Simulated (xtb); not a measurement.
**CH6BGaS (SMILES SB[CH2][GaH2]): a chain of runs**

We compute a structure relaxation (GFN1-xTB), then the harmonic vibrations, then vibrational wavenumbers of CH6BGaS. 

The calculation is run with xtb 6.7.1.

## 1. Starting point

CH6BGaS: 10 atoms, total charge 0, spin state singlet. SMILES: `SB[CH2][GaH2]`. Geometry: a GFN2-xTB relaxation, a rough one for these elements and not checked as a minimum. This is one conformer, not always the lowest. The run starts from this shape.

Bond lengths: S1–B2 1.862 Å, B2–C3 1.511 Å, S1–Ga4 2.554 Å, C3–Ga4 2.106 Å, S1–H5 1.330 Å, B2–H6 1.168 Å, C3–H7 1.088 Å, C3–H8 1.098 Å, Ga4–H9 1.560 Å, Ga4–H10 1.552 Å. Some angles: S1–B2–C3 112.7°, B2–S1–Ga4 64.8°, B2–C3–Ga4 83.0°, S1–Ga4–C3 73.6°, S1–B2–H6 117.4°, C3–B2–H6 128.1°, B2–S1–H5 98.6°, Ga4–S1–H5 108.6°, B2–C3–H7 119.7°, B2–C3–H8 117.9°.

## 2. A geometry optimisation at GFN1-xTB (run 1)

The input, struc.xyz:

```xyz
10

S     -1.074080     0.396860    -1.368120
B     -0.903650    -0.675210     0.144830
C      0.515610    -1.142070     0.370420
Ga     0.958720     0.898210     0.094280
H     -2.087340     1.156580    -0.960540
H     -1.793740    -0.685020     0.900640
H      0.752510    -1.744070     1.245450
H      1.079560    -1.510000    -0.497160
H      0.492910     2.067620     1.016240
H      2.059500     1.237110    -0.946030
```

Started as:

```sh
$ xtb struc.xyz --opt vtight -c 0 --gfn 1 | tee run.log
```

Log:

```text
* xtb version 6.7.1
[...]
          :  # basis functions                  40          :
[...]
          :  # electrons                        22          :
[...]
          :  Hamiltonian                  GFN1-xTB          :
[...]
          :  net charge                          0          :
          :  unpaired electrons                  0          :
[...]
   *** convergence criteria satisfied after 10 iterations ***
[...]
   *** GEOMETRY OPTIMIZATION CONVERGED AFTER 11 ITERATIONS ***
[...]
   *** convergence criteria satisfied after 3 iterations ***
[...]
         ::                     SUMMARY                     ::
         :::::::::::::::::::::::::::::::::::::::::::::::::::::
         :: total energy             -11.796449131639 Eh    ::
         :: gradient norm              0.000038138851 Eh/a0 ::
         :: HOMO-LUMO gap              4.813552657020 eV    ::
         ::.................................................::
         :: SCC energy               -11.901850616528 Eh    ::
         :: -> electrostatic           0.008984226825 Eh    ::
         :: repulsion energy           0.108899371719 Eh    ::
         :: dispersion energy         -0.003497886830 Eh    ::
         :: halogen bond corr.         0.000000000000 Eh    ::
         :: add. restraining           0.000000000000 Eh    ::
         :: total charge               0.000000000000 e     ::
         :::::::::::::::::::::::::::::::::::::::::::::::::::::
[...]
        11        2.0000           -0.4049760             -11.0200 (HOMO)
        12                         -0.2280812              -6.2064 (LUMO)
[...]
          | TOTAL ENERGY              -11.796449131639 Eh   |
          | GRADIENT NORM               0.000038138851 Eh/α |
          | HOMO-LUMO GAP               4.813552657020 eV   |
           -------------------------------------------------
[...]
```

Standard error:

```text
normal termination of xtb
```

Run time: 0.1 s. Hardware: 1 thread of Intel Xeon 6975P-C (Granite Rapids), shared host.

Step by step:

```
step  energy from the first frame kept (eV)
   0                                 0.0000
   1                                -0.0386
   2                                -0.0490
   3                                -0.0509
   4                                -0.0520
   5                                -0.0522
   6                                -0.0522
   7                                -0.0523
   8                                -0.0523
   9                                -0.0523
  10                                -0.0523
```

After the run. Bond lengths: S1–B2 1.875 Å, B2–C3 1.489 Å, S1–Ga4 2.498 Å, C3–Ga4 2.153 Å, S1–H5 1.320 Å, B2–H6 1.193 Å, C3–H7 1.089 Å, C3–H8 1.092 Å, Ga4–H9 1.544 Å, Ga4–H10 1.539 Å. Some angles: S1–B2–C3 113.5°, B2–S1–Ga4 64.3°, B2–C3–Ga4 79.6°, S1–Ga4–C3 74.3°, S1–B2–H6 117.9°, C3–B2–H6 126.6°, B2–S1–H5 99.1°, Ga4–S1–H5 113.4°, B2–C3–H7 117.9°, B2–C3–H8 119.5°.

## 3. Vibrational wavenumbers at GFN1-xTB (run 2)

The input, geom.xyz:

```xyz
10

S     -1.04278     0.43329    -1.37949
B     -0.86064    -0.64234     0.14495
C      0.52456    -1.14888     0.35186
Ga     0.91493     0.95095     0.08285
H     -2.13713     1.08967    -1.04110
H     -1.73663    -0.61534     0.95414
H      0.71981    -1.75446     1.23570
H      1.09375    -1.52427    -0.50142
H      0.50186     2.02488     1.11187
H      2.02227     1.18652    -0.95934
```

Started as:

```sh
$ xtb geom.xyz --gfn1 --hess > run.log 2> xtb.err
```

Log:

```text
* xtb version 6.7.1
[...]
          :  # basis functions                  40          :
[...]
          :  # electrons                        22          :
[...]
          :  Hamiltonian                  GFN1-xTB          :
[...]
          :  net charge                          0          :
          :  unpaired electrons                  0          :
[...]
   *** convergence criteria satisfied after 10 iterations ***
[...]
         ::                     SUMMARY                     ::
         :::::::::::::::::::::::::::::::::::::::::::::::::::::
         :: total energy             -11.796449131899 Eh    ::
         :: gradient norm              0.000035349555 Eh/a0 ::
         :: HOMO-LUMO gap              4.813578629519 eV    ::
         ::.................................................::
         :: SCC energy               -11.901850512074 Eh    ::
         :: -> electrostatic           0.008983968426 Eh    ::
         :: repulsion energy           0.108899266992 Eh    ::
         :: dispersion energy         -0.003497886817 Eh    ::
         :: halogen bond corr.         0.000000000000 Eh    ::
         :: add. restraining           0.000000000000 Eh    ::
         :: total charge               0.000000000000 e     ::
         :::::::::::::::::::::::::::::::::::::::::::::::::::::
[...]
        11        2.0000           -0.4049766             -11.0200 (HOMO)
        12                         -0.2280803              -6.2064 (LUMO)
[...]
          | TOTAL ENERGY              -11.796449131914 Eh   |
          | TOTAL ENTHALPY            -11.727604469962 Eh   |
          | TOTAL FREE ENERGY         -11.765313389718 Eh   |
          | GRADIENT NORM               0.000035503045 Eh/α |
[...]
```

Standard error:

```text
normal termination of xtb
```

Run time: 0.39 s. Hardware: 1 thread of Intel Xeon 6975P-C (Granite Rapids), shared host.

## 4. The harmonic vibrations at GFN1-xTB (run 3)

The input, detailed.inp:

```
$thermo
   temp=273.15,323.15,373.15,423.15
$end
```

The input, struc.xyz:

```xyz
10
CH6BGaS
S     -1.04278     0.43329    -1.37949
B     -0.86064    -0.64234     0.14495
C      0.52456    -1.14888     0.35186
Ga     0.91493     0.95095     0.08285
H     -2.13713     1.08967    -1.04110
H     -1.73663    -0.61534     0.95414
H      0.71981    -1.75446     1.23570
H      1.09375    -1.52427    -0.50142
H      0.50186     2.02488     1.11187
H      2.02227     1.18652    -0.95934
```

Started as:

```sh
$ xtb struc.xyz -c 0 --gfn 1 --input detailed.inp --hess | tee run.log
```

Log:

```text
* xtb version 6.7.1
[...]
          :  # basis functions                  40          :
[...]
          :  # electrons                        22          :
[...]
          :  Hamiltonian                  GFN1-xTB          :
[...]
          :  net charge                          0          :
          :  unpaired electrons                  0          :
[...]
   *** convergence criteria satisfied after 10 iterations ***
[...]
         ::                     SUMMARY                     ::
         :::::::::::::::::::::::::::::::::::::::::::::::::::::
         :: total energy             -11.796449131899 Eh    ::
         :: gradient norm              0.000035349555 Eh/a0 ::
         :: HOMO-LUMO gap              4.813578629519 eV    ::
         ::.................................................::
         :: SCC energy               -11.901850512074 Eh    ::
         :: -> electrostatic           0.008983968426 Eh    ::
         :: repulsion energy           0.108899266992 Eh    ::
         :: dispersion energy         -0.003497886817 Eh    ::
         :: halogen bond corr.         0.000000000000 Eh    ::
         :: add. restraining           0.000000000000 Eh    ::
         :: total charge               0.000000000000 e     ::
         :::::::::::::::::::::::::::::::::::::::::::::::::::::
[...]
        11        2.0000           -0.4049766             -11.0200 (HOMO)
        12                         -0.2280803              -6.2064 (LUMO)
[...]
          | TOTAL ENERGY              -11.796449131914 Eh   |
          | TOTAL ENTHALPY            -11.721782946569 Eh   |
          | TOTAL FREE ENERGY         -11.782156357889 Eh   |
          | GRADIENT NORM               0.000035503045 Eh/α |
[...]
```

Standard error:

```text
normal termination of xtb
```

It took 0.38 s on 1 thread of Intel Xeon 6975P-C (Granite Rapids), shared host.

## 5. Results

| quantity | value |
| --- | --- |
| run 1, GFN1-xTB: total energy at the end | -11.79645 Eh |
| run 1, GFN1-xTB: dipole moment | 1.49 D |
| run 1, GFN1-xTB: HOMO energy | -11.02 eV |
| run 1, GFN1-xTB: LUMO energy | -6.21 eV |
| run 1, GFN1-xTB: HOMO–LUMO gap | 4.81 eV |
| run 1, GFN1-xTB: dispersion energy | -9.18 kJ/mol |
| run 2, GFN1-xTB: lowest harmonic wavenumber | 166 cm⁻¹ |
| run 2, GFN1-xTB: highest harmonic wavenumber | 3038 cm⁻¹ |
| run 2, GFN1-xTB: zero-point energy | 161.1 kJ/mol |

**Reading.** The optimisation (run 1, GFN1-xTB) took 11 steps and changed the energy by -0.052 eV. All 24 modes (run 2, GFN1-xTB) are real, so the shape is a minimum at this level. All 24 modes (run 3, GFN1-xTB) are real, so the shape is a minimum at this level. Mulliken charges (run 3, GFN1-xTB) run from -0.25 on C3 to +0.29 on Ga4.
